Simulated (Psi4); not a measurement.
# SeO (Selenium monoxide) at U-r2SCAN-3c/def2-mTZVPP (density fitting)

What is the adiabatic triplet–singlet gap of SeO (Selenium monoxide) at U-r2SCAN-3c/def2-mTZVPP (density fitting)? Input form: a Python script.

The calculation is run with Psi4 1.11.

2 further runs of the same task are left out: 1 that didn't finish, 1 set aside as unsound or not needed.

## 1. The structure to begin with

The species is SeO (2 atoms), meant as a triplet with charge 0. As SMILES, `O=[Se]`. Geometry: a GFN2-xTB relaxation, a rough one for these elements and not checked as a minimum. The run starts from this shape.

Bond lengths: O1–Se2 1.604 Å.

## 2. A structure relaxation at U-r2SCAN-3c/def2-mTZVPP (density fitting)

calc.py reads:

```python
import psi4

psi4.set_memory('1600 MB')
psi4.set_num_threads(1)
psi4.set_output_file('output.dat', False)

molecule = psi4.geometry("""
0 3
O      0.000000     0.000000     0.000000
Se     0.000000     0.000000     1.604210
units angstrom
no_reorient
no_com
""")

options = {'reference': 'uks', 'scf_type': 'df', 'geom_maxiter': 40}
psi4.set_options(options)

e_tot, wfn = psi4.optimize("r2scan-3c", return_wfn=True)
print(f'r2scan-3c energy: {e_tot:.10f} Eh')
print(molecule.to_string(dtype='xyz', units='Angstrom'))
```

Run with:

```bash
python calc.py
```

output.dat:

```text
Psi4 1.11 release

gradient() will perform analytic gradient computation.

   => Loading Basis Set <=

    Name: DEF2-MTZVPP
    Role: ORBITAL
    Keyword: BASIS

   => R2SCAN3C: Empirical Dispersion <=

        a1 =       0.420000
        a2 =       5.650000
       alp =      16.000000
        s6 =       1.000000
        s8 =       0.000000
        s9 =       2.000000
        ga =       2.000000
        gc =       1.000000
        wf =       6.000000

         ---------------------------------------------------------
                                   SCF
                              UKS Reference
                        1 Threads,   1525 MiB Core
         ---------------------------------------------------------

  ==> Geometry <==

    Molecular point group: c2v
    Full point group: C_inf_v

    Geometry (in Angstrom), charge = 0, multiplicity = 3:

       Center              X                  Y                   Z               Mass
    ------------   -----------------  -----------------  -----------------  -----------------
         O            0.000000000000     0.000000000000     0.000000000000    15.994914619570
         SE           0.000000000000     0.000000000000     1.604210000000    79.916521800000

  Running in c2v symmetry.

  Rotational constants: A = ************  B =      0.08197  C =      0.08197 [cm^-1]
  Rotational constants: A = ************  B =   2457.30004  C =   2457.30004 [MHz]
  Nuclear repulsion =   89.724039435136305

  Charge       = 0
  Multiplicity = 3
  Electrons    = 42
  Nalpha       = 22
  Nbeta        = 20

  ==> Algorithm <==

  SCF Algorithm Type is DF.
  DIIS enabled.
  MOM disabled.
  Fractional occupation disabled.
  Guess Type is SAD.
  Energy threshold   = 1.00e-08
  Density threshold  = 1.00e-08
  Integral threshold = 1.00e-12

  ==> Primary Basis <==

  Basis Set: DEF2-MTZVPP
    Blend: DEF2-MTZVPP
    Number of shells: 24
    Number of basis functions: 60
    Number of Cartesian functions: 65
    Spherical Harmonics?: true
    Max angular momentum: 2

  ==> DFT Potential <==

   => LibXC <=

    Version 7.1.2

   => Composite Functional: R2SCAN3C <=

    Deriv               =              1
    GGA                 =           TRUE
    Meta                =           TRUE

    Exchange Hybrid     =          FALSE
    MP2 Hybrid          =          FALSE

   => Exchange Functionals <=

    1.0000   XC_MGGA_X_R2SCAN

   => Correlation Functionals <=

    1.0000   XC_MGGA_C_R2SCAN

   => LibXC Density Thresholds  <==

    XC_MGGA_C_R2SCAN:  1.00E-15
    XC_MGGA_X_R2SCAN:  1.00E-11

   => Molecular Quadrature <=

    Radial Scheme          =       TREUTLER
    Pruning Scheme         =           NONE
    Nuclear Scheme         =       TREUTLER

    Blocking Scheme        =         OCTREE
    BS radius alpha        =              1
    Pruning alpha          =              1
    Radial Points          =             75
    Spherical Points       =            302
    Total Points           =          42579
    Total Blocks           =            391
    Max Points             =            255
    Max Functions          =             59
    Weights Tolerance      =       1.00E-15

   => Loading Basis Set <=

    Name: (DEF2-MTZVPP AUX)
    Role: JKFIT
    Keyword: DF_BASIS_SCF

  ==> Integral Setup <==

  DFHelper Memory: AOs need 0.011 GiB; user supplied 0.961 GiB.
  SCF_SUBTYPE=INCORE selected. In-core MEM_DF algorithm will be used.
  Using in-core AOs.

  ==> MemDFJK: Density-Fitted J/K Matrices <==

    J tasked:                   Yes
    K tasked:                    No
    wK tasked:                   No
    Memory [MiB]:               983
    Algorithm:                 Core
    Schwarz Cutoff:           1E-12
    Mask sparsity (%):       0.5556
    Fitting Condition:        1E-10

   => Auxiliary Basis Set <=

  Basis Set: (DEF2-MTZVPP AUX)
    Blend: DEF2-UNIVERSAL-JKFIT
    Number of shells: 85
    Number of basis functions: 343
    Number of Cartesian functions: 464
    Spherical Harmonics?: true
    Max angular momentum: 5

  Cached 100.0% of DFT collocation blocks in 0.157 [GiB].

  Minimum eigenvalue in the overlap matrix is 3.2332658229E-03.
  Reciprocal condition number of the overlap matrix is 7.7718570491E-04.
    Using symmetric orthogonalization.

  ==> Pre-Iterations <==

  SCF Guess: Superposition of Atomic Densities via on-the-fly atomic UHF (no occupation information).

   -------------------------
    Irrep   Nso     Nmo
   -------------------------
     A1        29      29
     A2         5       5
     B1        13      13
     B2        13      13
   -------------------------
    Total      60      60
   -------------------------

  ==> Iterations <==

                           Total Energy        Delta E     RMS |[F,P]|

   @DF-UKS iter SAD: -2474.15185361646945   -2.47415e+03   0.00000e+00
[... 1 line left out ...]
   @DF-UKS iter   2: -2475.77322773919695    2.89510e-01   6.52958e-02 DIIS/ADIIS
[... 1 line left out ...]
   @DF-UKS iter   4: -2476.60968890300683   -1.22533e-01   1.39243e-02 DIIS/ADIIS
[... 1 line left out ...]
   @DF-UKS iter   6: -2476.70127350897974   -2.58042e-04   5.92505e-04 DIIS/ADIIS
[... 1 line left out ...]
   @DF-UKS iter   8: -2476.70146780025334   -3.03473e-06   1.77518e-05 DIIS
[... 1 line left out ...]
   @DF-UKS iter  10: -2476.70146809235575   -2.74013e-08   9.22658e-07 DIIS
[... 1 line left out ...]
   @DF-UKS iter  12: -2476.70146809285461   -3.59250e-11   1.78305e-08 DIIS
[... 1 line left out ...]
  Energy and wave function converged.
[... 9 lines left out ...]
   @S^2 Expected:                2.000000000E+00
[... 1 line left out ...]
   @S   Expected:                1.000000000E+00
[... 43 lines left out ...]
    Final Occupation by Irrep:
[... 10 lines left out ...]
    Nuclear Repulsion Energy =             89.7240394351363051
[... 1 line left out ...]
    Two-Electron Energy =                1153.8379094550700756
[... 1 line left out ...]
    Empirical Dispersion Energy =           0.0015520425705776
[... 1 line left out ...]
    Total Energy =                      -2476.7014680928532471
[... 24 lines left out ...]
 Dipole Y            :          0.0000000            0.0000000            0.0000000
[... 71 lines left out ...]
    Weights Tolerance      =       1.00E-15
[... 35 lines left out ...]
	Measures of convergence in internal coordinates in au.
[... 6 lines left out ...]
	  Convergence Criteria     1.00e-06 *    3.00e-04 *             o    1.20e-03 *             o~
[... 125 lines left out ...]
                           Total Energy        Delta E     RMS |[F,P]|
[... 2 lines left out ...]
   @DF-UKS iter   1: -2476.70303383091186   -4.39346e-03   9.34519e-04 DIIS/ADIIS
[... 1 line left out ...]
   @DF-UKS iter   3: -2476.70313499173699   -3.19544e-03   7.42518e-04 DIIS/ADIIS
[... 1 line left out ...]
   @DF-UKS iter   5: -2476.70344635150923   -4.33203e-07   2.09586e-05 DIIS
[... 1 line left out ...]
   @DF-UKS iter   7: -2476.70344658362046   -5.06361e-09   7.35886e-07 DIIS
[... 1 line left out ...]
   @DF-UKS iter   9: -2476.70344658409749   -4.59295e-11   6.53165e-08 DIIS
[... 1 line left out ...]
   @DF-UKS iter  11: -2476.70344658409977   -4.54747e-13   9.05319e-10 DIIS
[... 9 lines left out ...]
   @Spin Contamination Metric:   9.822705135E-03
[... 1 line left out ...]
   @S^2 Observed:                2.009822705E+00
[... 1 line left out ...]
   @S   Observed:                1.000000000E+00
[... 8 lines left out ...]
  @DF-UKS Final Energy: -2476.70344658409977
[... 4 lines left out ...]
    One-Electron Energy =               -3619.5438527732262628
[... 1 line left out ...]
    DFT Exchange-Correlation Energy =     -95.6597293794785486
[... 1 line left out ...]
    VV10 Nonlocal Energy =                  0.0000000000000000
[... 24 lines left out ...]
 Dipole X            :          0.0000000            0.0000000            0.0000000
[... 1 line left out ...]
 Dipole Z            :       -103.4195638          104.2120386            0.7924749
[... 73 lines left out ...]
	                                 ==> Convergence Check <==
[... 6 lines left out ...]
	   Step    Total Energy     Delta E     Max Force     RMS Force      Max Disp      RMS Disp
[... 62 lines left out ...]
    Weights Tolerance      =       1.00E-15
[... 21 lines left out ...]
   @DF-UKS iter   0: -2476.70316994935547   -2.47670e+03   2.01583e-04
[... 1 line left out ...]
   @DF-UKS iter   2: -2476.70344572858176    4.48585e-06   1.00550e-04 DIIS/ADIIS
[... 1 line left out ...]
   @DF-UKS iter   4: -2476.70345080275274   -3.53347e-07   1.38124e-06 DIIS
[... 1 line left out ...]
   @DF-UKS iter   6: -2476.70345080336301   -2.92403e-10   8.57792e-08 DIIS
[... 1 line left out ...]
   @DF-UKS iter   8: -2476.70345080337074    4.54747e-13   9.21641e-09 DIIS
[... 9 lines left out ...]
   @Spin Contamination Metric:   9.839967183E-03
[... 1 line left out ...]
   @S^2 Observed:                2.009839967E+00
[... 1 line left out ...]
   @S   Observed:                1.000000000E+00
[... 15 lines left out ...]
    Alpha Virtual:

      12A1    -0.047349     6B2     0.205336     6B1     0.205336
      13A1     0.220800    14A1     0.262761    15A1     0.350699
       2A2     0.350702     7B2     0.390805     7B1     0.390805
[... 9 lines of this table left out ...]
      28A1     6.470416    29A1    43.213814

    Beta Occupied:

       1A1  -453.334222     2A1   -57.939997     3A1   -51.959543
       1B1   -51.957217     1B2   -51.957217     4A1   -18.995799
       5A1    -7.819621     6A1    -5.741857     2B1    -5.734505
       2B2    -5.734505     7A1    -2.079400     3B1    -2.075331
       3B2    -2.075331     1A2    -2.069202     8A1    -2.069202
       9A1    -0.955073    10A1    -0.592264    11A1    -0.371147
       4B2    -0.329756     4B1    -0.329756

    Beta Virtual:

       5B2    -0.158048     5B1    -0.158048    12A1    -0.018189
       6B2     0.247980     6B1     0.247980    13A1     0.266980
      14A1     0.291949    15A1     0.393430     2A2     0.393438
[... 9 lines of this table left out ...]
      26A1     3.043851    27A1     3.435272    28A1     6.486426
      29A1    43.218080

    Final Occupation by Irrep:
             A1    A2    B1    B2
    DOCC [    11,    1,    4,    4 ]
    SOCC [     0,    0,    1,    1 ]
    NA   [    11,    1,    5,    5 ]
    NB   [    11,    1,    4,    4 ]

  @DF-UKS Final Energy: -2476.70345080337074

   => Energetics <=

    Nuclear Repulsion Energy =             87.1061091647202375
    One-Electron Energy =               -3619.3551766912851235
    Two-Electron Energy =                1151.2026254403838266
    DFT Exchange-Correlation Energy =     -95.6586161532726607
    Empirical Dispersion Energy =           0.0016074360828721
    VV10 Nonlocal Energy =                  0.0000000000000000
    Total Energy =                      -2476.7034508033707425

  UHF NO Occupations:
  HONO-2 :    4 B2 1.9982296
  HONO-1 :    5 B2 1.0000000
  HONO-0 :    5 B1 1.0000000
  LUNO+0 :    6 B2 0.0017704
  LUNO+1 :    6 B1 0.0017704
  LUNO+2 :   12 A1 0.0007943
  LUNO+3 :   13 A1 0.0004015

Computation Completed

Properties will be evaluated at   0.000000,   0.000000,   0.000000 [a0]

Properties computed using the SCF density matrix

 Multipole Moments:

 ------------------------------------------------------------------------------------
     Multipole            Electronic (a.u.)      Nuclear  (a.u.)        Total (a.u.)
 ------------------------------------------------------------------------------------

 L = 1.  Multiply by 2.5417464519 to convert [e a0] to [Debye]
 Dipole X            :          0.0000000            0.0000000            0.0000000
 Dipole Y            :          0.0000000            0.0000000            0.0000000
 Dipole Z            :       -103.4623585          104.2560362            0.7936777
 Magnitude           :                                                    0.7936777

 ------------------------------------------------------------------------------------

	total time  =          2 seconds =       0.03 minutes

         ------------------------------------------------------------
                                   SCF GRAD
         ------------------------------------------------------------

  ==> Geometry <==

    Molecular point group: c2v
    Full point group: C_inf_v

    Geometry (in Angstrom), charge = 0, multiplicity = 3:

       Center              X                  Y                   Z               Mass
    ------------   -----------------  -----------------  -----------------  -----------------
         O            0.000000000000     0.000000000000    -0.024106862075    15.994914619570
         SE           0.000000000000     0.000000000000     1.628316862075    79.916521800000

  Nuclear repulsion =   87.106109164720237

   => Molecular Quadrature <=

    Radial Scheme          =       TREUTLER
    Pruning Scheme         =           NONE
    Nuclear Scheme         =       TREUTLER

    Blocking Scheme        =         OCTREE
    BS radius alpha        =              1
    Pruning alpha          =              1
    Radial Points          =             75
    Spherical Points       =            302
    Total Points           =          42583
    Total Blocks           =            391
    Max Points             =            256
    Max Functions          =             59
    Weights Tolerance      =       1.00E-15

  -Total Gradient:
     Atom            X                  Y                   Z
    ------   -----------------  -----------------  -----------------
       1       -0.000000000000    -0.000000000000     0.000323323988
       2        0.000000000000    -0.000000000000    -0.000105459171

	total time  =          1 seconds =       0.02 minutes

    			-----------------------------------------

    			 OPTKING 3.0: for geometry optimizations

    			        with contributions from

    			-----------------------------------------

	                            ===> Fragment 1 <==

	 Z (Atomic Numbers)          Masses                          Geom
	       8.000000            15.994915          0.00000000  0.00000000 -0.04555537
	      34.000000            79.916522          0.00000000  0.00000000  3.07707291

	 - Coordinate -           - BOHR/RAD -       - ANG/DEG -
	 R(1,2)           =         3.122628           1.652424

	        --- Internal Coordinate Step in ANG or DEG, aJ/ANG or AJ/DEG ---
	-------------------------------------------------------------------------------
	           Coordinate      Previous         Force          Change          New
	           ----------      --------        ------          ------        ------
	               R(1,2)       1.65242        0.00177        0.00023       1.65266
	-------------------------------------------------------------------------------

	                                 ==> Convergence Check <==

	Measures of convergence in internal coordinates in au.

	Criteria marked as inactive (o), active & met (*), and active & unmet ( ).

	----------------------------------------------------------------------------------------------
	   Step    Total Energy     Delta E     Max Force     RMS Force      Max Disp      RMS Disp
	----------------------------------------------------------------------------------------------
	  Convergence Criteria     1.00e-06 *    3.00e-04 *             o    1.20e-03 *             o
	----------------------------------------------------------------------------------------------
	     3   -2476.70345080   -4.22e-06      2.14e-04 *    2.14e-04 o    4.40e-04 *    4.40e-04 o  ~
	----------------------------------------------------------------------------------------------

Next Geometry in Ang
	Fragment 1 (Ang)

	    O   0.0000000000   0.0000000000  -0.0242233881
	   Se   0.0000000000   0.0000000000   1.6284333881

    Final optimized geometry and variables:
    Molecular point group: c2v
    Full point group: C_inf_v

    Geometry (in Angstrom), charge = 0, multiplicity = 3:

    O            0.000000000000     0.000000000000    -0.024106862075
    SE           0.000000000000     0.000000000000     1.628316862075

[set-up sections that repeat, and orbital energies of the middle runs, are left out above]
```

The script printed:

```text
Optimizer: Optimization complete!
r2scan-3c energy: -2476.7034508034 Eh
2
0 3 OSe
O                     0.000000000000     0.000000000000    -0.024106862075
Se                    0.000000000000     0.000000000000     1.628316862075
```

It took 14 s on 1 thread of Intel Xeon Platinum 8488C (Sapphire Rapids), shared host; peak memory 0.4 GiB.

Step by step:

```csv
step,energy from the first frame kept (eV),largest force (eV/Å)
0,0.0000,2.3010
1,-0.0538,0.0907
2,-0.0540,0.0166
```

After the run. Bond lengths: O1–Se2 1.652 Å.

(Continued in part 2 of 2.)
